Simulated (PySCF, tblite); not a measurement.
# C7H12BNO: geometry, infrared bands and NMR shifts

What infrared bands and NMR shifts should C7H12BNO (`CC#CCC#[N+][BH2-]COC`) show?

Computed with tblite 0.8.0 and PySCF 2.14.0, with density-fitted response routines of our own, on a single molecule in the gas phase. Atoms are numbered from 0 throughout.

### Step 1. The molecule as given

22 atoms, charge 0, multiplicity 1; geometry from: force field or distance geometry start.

Bonds of the start (Å): C0–C1 1.46, C1–C2 1.21, C2–C3 1.46, C3–C4 1.46, C4–N5 1.16, N5–B6 1.49, B6–C7 1.60, C7–O8 1.41, O8–C9 1.41, C0–H10 1.11, C0–H11 1.10, C0–H12 1.12, C3–H13 1.11, C3–H14 1.12, B6–H15 1.19, B6–H16 1.20, C7–H17 1.10, C7–H18 1.12, C9–H19 1.11, C9–H20 1.11, C9–H21 1.12.

### Step 2. Relaxing the molecule with GFN2-xTB

What the job is given:

```
{"job": {"kind": "relax", "xc": "GFN2-xTB", "basis": "xTB"}, "charge": 0, "multiplicity": 1}
C      3.242700    -0.745200    -2.316700
C      2.371000    -1.435800    -1.368400
C      1.676700    -2.017800    -0.566200
C      0.805300    -2.701200     0.380200
C     -0.240600    -1.799000     0.861900
N     -1.069400    -1.073400     1.217300
B     -2.119700    -0.130600     1.679200
C     -1.713700     1.374300     1.303100
O     -1.651500     1.485000    -0.104900
C     -1.275800     2.800000    -0.440900
H      3.213900    -1.279600    -3.288900
H      4.269500    -0.716000    -1.926400
H      2.858000     0.294900    -2.447900
H      0.343100    -3.587700    -0.105200
H      1.409500    -3.039300     1.255400
H     -3.159600    -0.418000     1.180300
H     -2.235600    -0.222000     2.868800
H     -0.735800     1.589800     1.767000
H     -2.498400     2.049800     1.723900
H     -2.004100     3.548700    -0.067700
H     -1.241100     2.891200    -1.546600
H     -0.255100     3.037000    -0.058200
```

Run with:

```console
$ OMP_NUM_THREADS=1 python probes_run.py task.json out
```

One launch serves the whole session: the jobs run in the order shown.

Standard output:

```text
step      E/eV     max force
  0    -795.07055    1.282
  1    -795.13091    2.651
  2    -795.18529    1.470
  3    -795.22202    0.399
  4    -795.23915    0.328
  5    -795.25295    0.869
  6    -795.25463    1.238
  7    -795.26792    0.218
  8    -795.27340    0.212
  9    -795.27876    0.253
 10    -795.28132    0.158
 11    -795.28301    0.088
 12    -795.28420    0.140
 13    -795.28511    0.114
 14    -795.28564    0.056
 15    -795.28600    0.047
 16    -795.28637    0.081
 17    -795.28674    0.081
 18    -795.28700    0.048
 19    -795.28716    0.032
 20    -795.28729    0.048
 21    -795.28747    0.060
 22    -795.28766    0.050
 23    -795.28782    0.024
 24    -795.28794    0.022
 25    -795.28806    0.034
 26    -795.28821    0.043
 27    -795.28839    0.035
 28    -795.28857    0.037
 29    -795.28876    0.034
 30    -795.28899    0.045
 31    -795.28933    0.051
 32    -795.28971    0.044
 33    -795.29002    0.034
 34    -795.29020    0.031
 35    -795.29032    0.024
 36    -795.29044    0.027
 37    -795.29056    0.023
 38    -795.29065    0.021
 39    -795.29074    0.023
 40    -795.29085    0.026
 41    -795.29100    0.036
 42    -795.29116    0.030
 43    -795.29129    0.025
 44    -795.29141    0.028
 45    -795.29153    0.031
 46    -795.29169    0.038
 47    -795.29185    0.030
 48    -795.29199    0.027
 49    -795.29213    0.028
 50    -795.29230    0.048
 51    -795.29250    0.053
 52    -795.29270    0.035
 53    -795.29287    0.031
 54    -795.29305    0.030
 55    -795.29329    0.057
 56    -795.29359    0.064
 57    -795.29385    0.043
 58    -795.29405    0.029
 59    -795.29424    0.035
 60    -795.29450    0.060
 61    -795.29486    0.071
 62    -795.29524    0.052
 63    -795.29559    0.046
 64    -795.29587    0.040
 65    -795.29608    0.063
 66    -795.29640    0.056
 67    -795.29669    0.034
 68    -795.29694    0.031
 69    -795.29707    0.038
 70    -795.29729    0.038
 71    -795.29753    0.048
 72    -795.29781    0.056
 73    -795.29809    0.045
 74    -795.29836    0.045
 75    -795.29861    0.033
 76    -795.29886    0.039
 77    -795.29914    0.053
 78    -795.29936    0.058
 79    -795.29966    0.051
 80    -795.29993    0.046
 81    -795.30022    0.039
 82    -795.30052    0.046
 83    -795.30100    0.051
 84    -795.30148    0.047
 85    -795.30195    0.050
 86    -795.30236    0.051
 87    -795.30284    0.051
 88    -795.30336    0.044
 89    -795.30373    0.044
 90    -795.30393    0.036
 91    -795.30405    0.025
 92    -795.30414    0.023
 93    -795.30433    0.030
 94    -795.30446    0.031
 95    -795.30461    0.029
 96    -795.30473    0.032
 97    -795.30486    0.033
 98    -795.30502    0.035
 99    -795.30523    0.040
100    -795.30542    0.027
101    -795.30550    0.055
102    -795.30563    0.028
103    -795.30571    0.018
104    -795.30583    0.035
105    -795.30596    0.038
106    -795.30604    0.158
107    -795.30627    0.045
108    -795.30643    0.068
109    -795.30659    0.123
110    -795.30675    0.083
111    -795.30692    0.049
112    -795.30736    0.087
113    -795.30750    0.057
114    -795.30772    0.034
115    -795.30794    0.058
116    -795.30824    0.085
117    -795.30859    0.076
118    -795.30889    0.038
119    -795.30909    0.041
120    -795.30924    0.052
121    -795.30944    0.062
122    -795.30972    0.056
123    -795.31012    0.043
124    -795.31038    0.048
125    -795.31073    0.053
126    -795.31109    0.052
127    -795.31147    0.040
128    -795.31174    0.046
129    -795.31194    0.035
130    -795.31212    0.026
131    -795.31238    0.037
132    -795.31263    0.054
133    -795.31296    0.048
134    -795.31340    0.047
135    -795.31387    0.049
136    -795.31430    0.058
137    -795.31468    0.059
138    -795.31505    0.046
139    -795.31528    0.037
140    -795.31546    0.030
141    -795.31559    0.019
142    -795.31568    0.018
143    -795.31575    0.019
144    -795.31583    0.016
145    -795.31590    0.016
146    -795.31595    0.017
147    -795.31601    0.018
148    -795.31608    0.017
149    -795.31615    0.018
150    -795.31622    0.018
151    -795.31629    0.022
152    -795.31636    0.022
153    -795.31642    0.019
154    -795.31649    0.016
155    -795.31654    0.016
156    -795.31659    0.017
157    -795.31665    0.017
158    -795.31670    0.016
159    -795.31675    0.015
160    -795.31680    0.013
161    -795.31683    0.012
162    -795.31686    0.012
163    -795.31689    0.011
164    -795.31692    0.011
165    -795.31694    0.010
166    -795.31696    0.011
167    -795.31697    0.010
```

Step by step: (not every step is listed)

| step | energy from step 0 (eV) | largest force (eV/Å) |
| --- | --- | --- |
| 0 | 0.0000 | 1.2823 |
| 1 | -0.0604 | 2.6507 |
| 2 | -0.1147 | 1.4699 |
| 3 | -0.1515 | 0.3995 |
| 4 | -0.1686 | 0.3285 |
| 5 | -0.1824 | 0.8689 |
| 6 | -0.1841 | 1.2377 |
| 7 | -0.1974 | 0.2185 |
| 8 | -0.2029 | 0.2121 |
| 23 | -0.2173 | 0.0244 |
| 38 | -0.2201 | 0.0210 |
| 53 | -0.2223 | 0.0309 |
| 68 | -0.2264 | 0.0314 |
| 83 | -0.2305 | 0.0510 |
| 98 | -0.2345 | 0.0348 |
| 113 | -0.2369 | 0.0567 |
| 128 | -0.2412 | 0.0465 |
| 143 | -0.2452 | 0.0188 |
| 158 | -0.2461 | 0.0161 |
| 162 | -0.2463 | 0.0120 |
| 163 | -0.2463 | 0.0107 |
| 164 | -0.2464 | 0.0107 |
| 165 | -0.2464 | 0.0100 |
| 166 | -0.2464 | 0.0110 |
| 167 | -0.2464 | 0.0100 |

Close pairs (by a distance rule), those that changed most:

| bond | before (Å) | after (Å) | change (Å) |
| --- | --- | --- | --- |
| B6–C7 | 1.603 | 1.650 | +0.046 |
| C0–H12 | 1.117 | 1.089 | -0.027 |
| C3–C4 | 1.463 | 1.439 | -0.024 |
| C0–H10 | 1.110 | 1.090 | -0.020 |
| C9–H20 | 1.110 | 1.090 | -0.020 |
| C3–H14 | 1.116 | 1.096 | -0.019 |
| C0–C1 | 1.462 | 1.444 | -0.018 |
| C7–H18 | 1.118 | 1.100 | -0.017 |

The end geometry stands in the next job.

### Step 3. Vibrational analysis with GFN2-xTB

What the job is given:

```
{"job": {"kind": "ir", "xc": "GFN2-xTB", "basis": "xTB"}, "charge": 0, "multiplicity": 1}
C      2.741142    -0.140125    -2.100885
C      1.989759    -1.019151    -1.236185
C      1.383341    -1.766228    -0.522948
C      0.613428    -2.635202     0.359789
C     -0.420800    -1.850598     0.980736
N     -1.224041    -1.181635     1.456097
B     -2.178104    -0.147187     1.875057
C     -1.529115     1.228407     1.236490
O     -1.239992     1.052555    -0.146889
C     -0.650914     2.176091    -0.730187
H      2.814144    -0.570090    -3.099312
H      3.744647     0.008541    -1.702935
H      2.236288     0.823098    -2.164442
H      0.160376    -3.450405    -0.215898
H      1.266052    -3.063949     1.129527
H     -3.222850    -0.437178     1.389195
H     -2.188879    -0.118554     3.064418
H     -0.599439     1.511005     1.757375
H     -2.232150     2.065582     1.360169
H     -1.299315     3.060240    -0.654132
H     -0.485796     1.942818    -1.782194
H      0.311808     2.416934    -0.253694
```

Standard output:

```text
mode    cm-1     km/mol
  1      19.3      3.15
  2      30.9      0.10
  3      44.5      0.28
  4      58.1      1.08
  5      78.9      6.52
  6     117.4      0.56
  7     160.9      1.22
  8     208.5      4.78
  9     214.9      5.48
 10     234.6      3.52
 11     249.1      3.55
 12     297.4      0.09
 13     300.8      1.22
 14     317.0      0.10
 15     350.7      2.22
 16     460.2      0.13
 17     489.8      8.56
 18     687.3     31.07
 19     748.1      9.01
 20     782.7      1.79
 21     815.7      0.97
 22     873.1     10.13
 23     907.0      0.45
 24     945.1      6.78
 25     993.9     20.39
 26    1020.3      0.65
 27    1026.5      9.84
 28    1039.7     96.63
 29    1060.9     55.04
 30    1096.1     78.92
 31    1115.5      1.23
 32    1138.3      2.04
 33    1167.2     10.78
 34    1172.2     19.78
 35    1190.8     20.22
 36    1219.6     29.78
 37    1264.3     31.31
 38    1307.3     25.79
 39    1384.0      6.66
 40    1387.0      8.56
 41    1409.0      3.86
 42    1448.8      5.10
 43    1449.5      6.29
 44    1477.4      2.45
 45    1498.3      7.94
 46    1505.3      3.02
 47    2383.1     46.54
 48    2420.2     21.14
 49    2457.5    192.87
 50    2474.2    179.38
 51    2818.8    115.07
 52    2849.9     87.37
 53    2865.7     75.23
 54    2890.0     94.56
 55    2915.5      4.63
 56    2930.8     10.15
 57    2999.4     38.64
 58    3006.8     19.08
 59    3010.0     20.24
 60    3015.4     14.66
```

The strongest bands and the atoms that carry them (share of the mass-weighted mode):

| cm⁻¹ | km/mol | atoms |
| --- | --- | --- |
| 1040 | 96.6 | H15 34 %, H16 21 %, B6 15 % |
| 1096 | 78.9 | O8 51 %, C9 29 %, C7 13 % |
| 2458 | 192.9 | H16 86 % |
| 2474 | 179.4 | H15 87 % |
| 2819 | 115.1 | H17 73 %, H18 18 % |
| 2850 | 87.4 | H21 72 %, H19 19 % |
| 2866 | 75.2 | H18 73 %, H17 19 % |
| 2890 | 94.6 | H19 72 %, H21 21 % |

### Step 4. Nuclear shieldings: PBE0/pcSseg-1

Same as in step 3 but for these lines:

```diff
@@ -1,2 +1,2 @@
-{"job": {"kind": "ir", "xc": "GFN2-xTB", "basis": "xTB"}, "charge": 0, "multiplicity": 1}
+{"job": {"kind": "nmr", "xc": "PBE0", "basis": "pcSseg-1"}, "charge": 0, "multiplicity": 1}
 C      2.741142    -0.140125    -2.100885
```

Method: GIAO PBE0/pcSseg-1 NMR shielding, non-relativistic, gas phase.

Standard output:

```text
coarse grid: 18280 points
cycle   1  E = -427.9033474541  dE =  1.430e+00  |g| = 7.508e-01  |ddm| = 4.467e+00
cycle   2  E = -427.6171763915  dE =  2.862e-01  |g| = 1.376e+00  |ddm| = 2.007e+00
cycle   3  E = -428.0287740746  dE = -4.116e-01  |g| = 2.737e-01  |ddm| = 1.277e+00
cycle   4  E = -428.0425213177  dE = -1.375e-02  |g| = 1.143e-01  |ddm| = 2.540e-01
cycle   5  E = -428.0450469889  dE = -2.526e-03  |g| = 2.923e-02  |ddm| = 8.616e-02
cycle   6  E = -428.0452148127  dE = -1.678e-04  |g| = 1.076e-02  |ddm| = 2.963e-02
cycle   7  E = -428.0452397277  dE = -2.492e-05  |g| = 3.933e-03  |ddm| = 9.718e-03
cycle   8  E = -428.0452431072  dE = -3.379e-06  |g| = 5.705e-04  |ddm| = 2.988e-03
final grid: 176328 points
cycle   9  E = -428.1130464345  dE = -4.715e-05  |g| = 1.196e-02  |ddm| = 4.796e-02
cycle  10  E = -428.1130289971  dE =  1.744e-05  |g| = 1.580e-02  |ddm| = 1.982e-02
cycle  11  E = -428.1130749939  dE = -4.600e-05  |g| = 2.293e-03  |ddm| = 1.066e-02
cycle  12  E = -428.1130760777  dE = -1.084e-06  |g| = 6.686e-04  |ddm| = 2.064e-03
cycle  13  E = -428.1130761637  dE = -8.592e-08  |g| = 2.113e-04  |ddm| = 5.051e-04
cycle  14  E = -428.1130761725  dE = -8.837e-09  |g| = 6.054e-05  |ddm| = 1.777e-04
cycle  15  E = -428.1130761733  dE = -7.807e-10  |g| = 2.772e-05  |ddm| = 6.415e-05
converged SCF energy = -428.1130761733

GIAO shielding tensors (ppm)
atom      isotropic    diamagn.    paramagn.     s11        s22        s33       span
  0 C      182.064     254.389     -72.325    173.710    175.261    197.222     23.512
  1 C       95.697     266.346    -170.648      8.157     12.117    266.818    258.661
  2 C      117.207     268.463    -151.257     37.823     38.551    275.247    237.424
  3 C      175.998     257.420     -81.422    164.178    177.328    186.488     22.310
  4 C       71.661     273.920    -202.259    -20.754    -15.185    250.921    271.676
  5 N       31.761     333.697    -301.936   -116.102   -102.377    313.762    429.865
  6 B      134.399     190.262     -55.863    122.720    134.363    146.114     23.394
  7 C      110.282     249.284    -139.002     70.792     94.096    165.957     95.165
  8 O      316.267     403.991     -87.723    300.283    309.058    339.461     39.177
  9 C      122.413     247.050    -124.637     90.971     93.889    182.379     91.408
 10 H       29.647      26.472       3.175     24.601     27.431     36.908     12.307
 11 H       29.645      27.476       2.169     24.688     27.471     36.777     12.089
 12 H       29.493      34.717      -5.224     23.732     29.125     35.622     11.890
 13 H       28.088      27.978       0.110     22.810     26.649     34.806     11.995
 14 H       28.147      27.670       0.476     22.784     26.708     34.949     12.166
 15 H       29.565      30.331      -0.765     26.212     28.968     33.517      7.305
 16 H       29.993      29.694       0.299     26.542     29.378     34.058      7.516
 17 H       28.634      34.647      -6.013     25.101     27.182     33.619      8.518
 18 H       28.385      31.007      -2.621     25.235     27.017     32.904      7.669
 19 H       28.307      30.442      -2.135     24.519     25.985     34.417      9.898
 20 H       27.835      33.213      -5.378     24.116     25.772     33.616      9.500
 21 H       28.464      33.874      -5.410     24.359     27.517     33.515      9.156
```

Run time: 2 min. Hardware: 1 thread of Arm Neoverse N1, shared host; peak memory 1.1 GiB.

The references, computed at this level on geometries of the same kind, shield at (ppm): 1H TMS 31.72, 13C TMS 186.9, 15N NH3 267.7, 17O H2O 336.1, 11B BF3·OEt2 100.1. Their shielding less the atom's gives the shift. The references are single molecules in the gas phase, so shifts against H2O, NH3, PH3, H3PO4 or CFCl3 are not on the usual liquid scales and can be off by tens of ppm. Atoms listed in one row are averaged.

| atoms | environment | σ (ppm) | δ (ppm) | δ scaled to CDCl3 |
| --- | --- | --- | --- | --- |
| C4 | nitrilium-type carbon | 71.7 | 115.3 | 110.6 |
| C1 | alkyne carbon | 95.7 | 91.2 | 87.1 |
| C7 | sp3 CH2 bonded to B and O | 110.3 | 76.6 | 72.9 |
| C2 | alkyne carbon | 117.2 | 69.7 | 66.1 |
| C9 | methyl carbon bonded to O | 122.4 | 64.5 | 61.0 |
| C3 | sp3 CH2 α to a nitrile | 176.0 | 10.9 | 8.7 |
| C0 | propargylic methyl carbon | 182.1 | 4.9 | 2.8 |
| H13, H14 | hydrogen on an sp3 CH2 α to a nitrile | 28.12 | 3.60 | 3.50 |
| H19, H20, H21 | hydrogen on a methyl carbon bonded to O | 28.20 | 3.52 | 3.42 |
| H17, H18 | hydrogen on an sp3 CH2 bonded to B and O | 28.51 | 3.21 | 3.13 |
| H10, H11, H12 | hydrogen on a propargylic methyl carbon | 29.60 | 2.12 | 2.11 |
| H15, H16 | hydrogen on a boron bonded to C, N | 29.78 | 1.94 | – |
| N5 | donor nitrogen of a Lewis adduct | 31.8 | 236.0 | – |
| B6 | boron bonded to C, N, 2 H | 134.4 | -34.3 | – |
| O8 | ether oxygen | 316.3 | 19.8 | – |

The scaled column applies a straight-line fit of computed shieldings to shifts measured in CDCl3 (root-mean-square error 0.16 ppm for H, 1.9 ppm for C).

The run also stored atomic charges by several schemes (e):

| atoms | Mulliken | IAO | Hirshfeld | ESP fit |
| --- | --- | --- | --- | --- |
| C0 | -0.19 | -0.44 | -0.09 | -0.45 |
| C1 | -0.16 | 0.00 | -0.02 | 0.04 |
| C2 | -0.13 | -0.09 | -0.06 | -0.09 |
| C3 | -0.12 | -0.29 | -0.01 | -0.39 |
| C4 | 0.27 | 0.23 | 0.18 | 0.40 |
| N5 | -0.27 | 0.05 | 0.01 | -0.13 |
| B6 | 0.10 | -0.25 | -0.05 | -0.08 |
| C7 | -0.14 | -0.15 | -0.07 | 0.11 |
| O8 | -0.53 | -0.40 | -0.16 | -0.28 |
| C9 | -0.02 | -0.19 | -0.05 | -0.30 |

Mayer bond orders: C0–C1 1.23, C1–C2 2.58, C2–C3 1.11, C3–C4 1.04, C4–N5 2.61, N5–B6 0.74, B6–C7 0.87, C7–O8 0.87, O8–C9 0.96.

Orbitals, density, ELF and potential are computed afterwards from the orbital file.

Frontier orbitals at PBE0/pcSseg-1, with the share of their density that lies nearest to each atom:

| orbital | energy (eV) | lies on |
| --- | --- | --- |
| HOMO | -6.61 | O8 62 %; H17, H18 about 8 % each; H19, H21 about 7 % each |
| LUMO | -0.55 | C4 33 %; N5 26 %; C1, C2 about 8 % each |

ELF in a plane through or near 10 of the atoms.

Values, 10 rows by 14 columns:
```
0.00 0.00 0.00 0.00 0.00 0.00 0.00 0.00 0.00 0.00 0.00 0.00 0.00 0.00
0.00 0.00 0.00 0.00 0.00 0.01 0.02 0.00 0.00 0.00 0.00 0.00 0.00 0.00
0.00 0.00 0.00 0.00 0.01 0.65 0.75 0.22 0.30 0.07 0.00 0.00 0.00 0.00
0.00 0.00 0.00 0.18 0.55 0.83 0.40 0.23 0.77 0.67 0.45 0.35 0.00 0.00
0.00 0.00 0.01 0.25 0.65 0.75 0.22 0.35 0.57 0.28 0.28 0.37 0.01 0.00
0.00 0.01 0.27 0.51 0.92 0.54 0.04 0.38 0.34 0.28 0.51 0.01 0.00 0.00
0.00 0.00 0.12 0.42 1.00 0.39 0.05 0.43 0.34 0.38 1.00 0.72 0.00 0.00
0.00 0.00 0.00 0.05 0.83 0.00 0.13 0.74 0.87 0.47 0.03 0.00 0.00 0.00
0.00 0.00 0.00 0.00 0.00 0.00 0.00 0.02 0.80 0.55 0.00 0.00 0.00 0.00
0.00 0.00 0.00 0.00 0.00 0.00 0.00 0.00 0.00 0.00 0.00 0.00 0.00 0.00
```
The map spans 13.4 Å across and 11.6 Å up, centred on the molecule. Atoms in the plane (x, y in Å): C0 (-3.4, -0.8), C1 (-2.5, 0.4), C2 (-1.8, 1.4), C3 (-1.0, 2.5), C4 (0.4, 2.1), N5 (1.5, 1.7), B6 (2.7, 0.9), C7 (2.2, -0.6), H12 (-2.7, -1.7), H18 (3.1, -1.3).

log10 of the density (e/Å³) in the same plane.

Ten even steps from '0' (-4.0) to '9' (1.3):
```
0000000000000000000000000000
0000000000011000000000000000
0000000002233211000000000000
0000000123455433321000000000
0000000234677655443222110000
0000012345678777655433321000
0000123456777788876555431000
0000234567876678887666532100
0001345678775556677976532100
0012456788764445567765431000
0023567777654456678764321000
0023577976543467778775420000
0023456786434567666775420000
0012345665435677765554310000
0000223443334677765432100000
0000011221123456665321000000
0000000000012334443210000000
0000000000000012221000000000
0000000000000000000000000000
0000000000000000000000000000
```
The map spans 13.4 Å across and 11.6 Å up, centred on the molecule. Atoms in the plane (x, y in Å): C0 (-3.4, -0.8), C1 (-2.5, 0.4), C2 (-1.8, 1.4), C3 (-1.0, 2.5), C4 (0.4, 2.1), N5 (1.5, 1.7), B6 (2.7, 0.9), C7 (2.2, -0.6), H12 (-2.7, -1.7), H18 (3.1, -1.3).

On the surface of density 0.002 e/bohr³ the electrostatic potential runs from -1.95 V near O8 to 1.76 V near H14.

### Step 5. What came out

| quantity | value |
| --- | --- |
| strongest single infrared mode (GFN2-xTB) | 2458 cm⁻¹, 193 km/mol |
| zero-point energy (GFN2-xTB) | 108.4 kcal/mol |
| 13C shifts against TMS (PBE0/pcSseg-1) | 115.3, 91.2, 76.6, 69.7, 64.5, 10.9, 4.9 ppm |
| 1H shifts against TMS (PBE0/pcSseg-1, means over atoms taken as alike) | 3.60, 3.52, 3.21, 2.12, 1.94 ppm |
| 15N shifts against NH3 (PBE0/pcSseg-1) | 236.0 ppm |
| 11B shifts against BF3·OEt2 (PBE0/pcSseg-1) | -34.3 ppm |
| 17O shifts against H2O (PBE0/pcSseg-1) | 19.8 ppm |
| surface potential, least and greatest | -1.95 V and 1.76 V |

Over 167 steps the energy fell by 0.246 eV; of the close pairs, B6–C7 changed most, 1.603 to 1.650 Å. No mode is imaginary among the 60: a minimum at this level. The strongest single mode, at 2458 cm⁻¹, moves mainly H16. GFN2-xTB is a fitted tight-binding method: band positions and strengths are rough. Its intensities can rank the bands wrongly. At PBE0/pcSseg-1: The largest span, 430 ppm, is at N5, where the paramagnetic term is -302 ppm. By nearest atom (PBE0/pcSseg-1), the HOMO sits on O8 62 %; H17, H18 about 8 % each and the LUMO on C4 33 %; N5 26 %.
